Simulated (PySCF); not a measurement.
# wB97X/def2-SVP run of GaHBr2 (SMILES [Br][GaH][Br])

Aim: the vertical singlet–triplet gap of GaHBr2 at wB97X/def2-SVP, from 2 runs. Input form: a Python script.

The results are computed with PySCF 2.14.0.

7 further runs of the same task are left out: 4 that didn't finish, 3 set aside as unsound or not needed.

### Step 1. The system as given

The species is GaHBr2 (4 atoms), meant as a singlet with charge 0. As SMILES, `[Br][GaH][Br]`. Geometry: relaxed at PBE0-D4/def2-TZVP.

Bond lengths: Br1–Ga2 2.274 Å, Ga2–Br3 2.274 Å, Ga2–H4 1.549 Å. Angles: Br1–Ga2–Br3 116.0°, Br1–Ga2–H4 122.0°, Br3–Ga2–H4 122.0°.

### Step 2. A single-point energy at wB97X/def2-SVP

File job.py:

```python
from pyscf import gto, dft

system = gto.M(
    atom='''
Br    -3.905497     0.089573    -1.151032
Ga     0.247176     0.309159    -0.067274
Br     1.930355    -3.246361     1.662203
H      1.832845     2.733489    -0.482069
''',
    charge=0,
    verbose=3,
    max_memory=1860,
    unit='bohr',
    basis='def2-svp',
)

calc0 = dft.RKS(system)
calc0.xc = 'wb97x'
calc0.grids.level = 5
calc0.conv_tol = 1e-10
calc0.kernel()
if not calc0.converged:
    calc0 = calc0.newton().run(calc0.mo_coeff, calc0.mo_occ)

e_final = calc0.e_tot
print('Final energy', e_final)
```

Launch:

```
$ OMP_NUM_THREADS=1 python job.py
```

The log of the run:

```text
converged SCF energy = -7073.1062518124
Final energy -7073.106251812398
```

It took 24 s on 1 thread of Intel Xeon Platinum 8488C (Sapphire Rapids), shared host; peak memory 0.55 GiB.

### Step 3. The triplet at the same level

File job.py:

```python
from pyscf import gto, dft

mol = gto.Mole()
mol.atom = [
    ('Br', (-2.066700, 0.047400, -0.609100)),
    ('Ga', (0.130800, 0.163600, -0.035600)),
    ('Br', (1.021500, -1.717900, 0.879600)),
    ('H', (0.969900, 1.446500, -0.255100)),
]
mol.verbose = 3
mol.spin = 2
mol.max_memory = 1860
mol.charge = 0
mol.basis = 'def2-svp'
mol.build()

myscf = dft.UKS(mol)
myscf.xc = 'wb97x'
myscf.grids.level = 5
myscf.conv_tol = 1e-10
myscf.kernel()
if not myscf.converged:
    myscf = myscf.newton().run(myscf.mo_coeff, myscf.mo_occ)

energy = myscf.e_tot
print('E(%s) = %.9f' % ('WB97X', energy))
```

Launch:

```
$ OMP_NUM_THREADS=1 python job.py
```

The log of the run:

```text
WARN: HOMO -0.0250811006181828 >= LUMO -0.362159588092458

WARN: HOMO -0.21148410887289 >= LUMO -0.229272189238427

WARN: HOMO -0.183077559931017 >= LUMO -0.210840982843938

WARN: HOMO -0.177882029329431 >= LUMO -0.201648843012963

WARN: HOMO -0.178378502111991 >= LUMO -0.197851624145292

WARN: HOMO -0.177977193268066 >= LUMO -0.197344016646603

WARN: HOMO -0.177811593586057 >= LUMO -0.197341996449177

WARN: HOMO -0.177216505678141 >= LUMO -0.197234439838774

WARN: HOMO -0.176513725945632 >= LUMO -0.197253267693294

WARN: HOMO -0.176388866649916 >= LUMO -0.197568485203602

WARN: HOMO -0.176318012864033 >= LUMO -0.197566124550501

WARN: HOMO -0.176328303107751 >= LUMO -0.197574309707899

WARN: HOMO -0.176331178610359 >= LUMO -0.197571986883817

WARN: HOMO -0.176327481794687 >= LUMO -0.197570496895501

WARN: HOMO -0.176327985343799 >= LUMO -0.197570927411366

WARN: HOMO -0.176328124808171 >= LUMO -0.197570740488721

WARN: HOMO -0.176326652484962 >= LUMO -0.197570730417359

WARN: HOMO -0.176327021808242 >= LUMO -0.197570664355009

WARN: HOMO -0.176327227078927 >= LUMO -0.197570415061866

WARN: HOMO -0.176327787229638 >= LUMO -0.197570603808949

WARN: HOMO -0.17632790110907 >= LUMO -0.197570662766341

WARN: HOMO -0.176327991126918 >= LUMO -0.197570719560236

converged SCF energy = -7072.87446155259  <S^2> = 2.0180207  2S+1 = 3.0119899
E(WB97X) = -7072.874461553
```

Wall time 56 s (1 thread of Intel Xeon Platinum 8488C (Sapphire Rapids), shared host); peak memory 0.57 GiB.

### Step 4. Summary of results

Level: wB97X/def2-SVP.

```
                                        quantity           value
                           singlet: total energy  -7073.10625 Eh
                          singlet: dipole moment          1.47 D
                            singlet: HOMO energy       -10.71 eV
                            singlet: LUMO energy         0.11 eV
                          singlet: HOMO–LUMO gap        10.82 eV
                           triplet: total energy  -7072.87446 Eh
                          triplet: dipole moment          0.75 D
     triplet: HOMO energy (highest over α and β)        -4.80 eV
                                   triplet: ⟨S²⟩           2.018
vertical energy of the triplet above the singlet        6.307 eV
```

In words: At this shape the triplet lies 6.31 eV (609 kJ/mol) above the singlet. Mulliken charges (singlet) run from -0.21 on Br1 to +0.50 on Ga2.
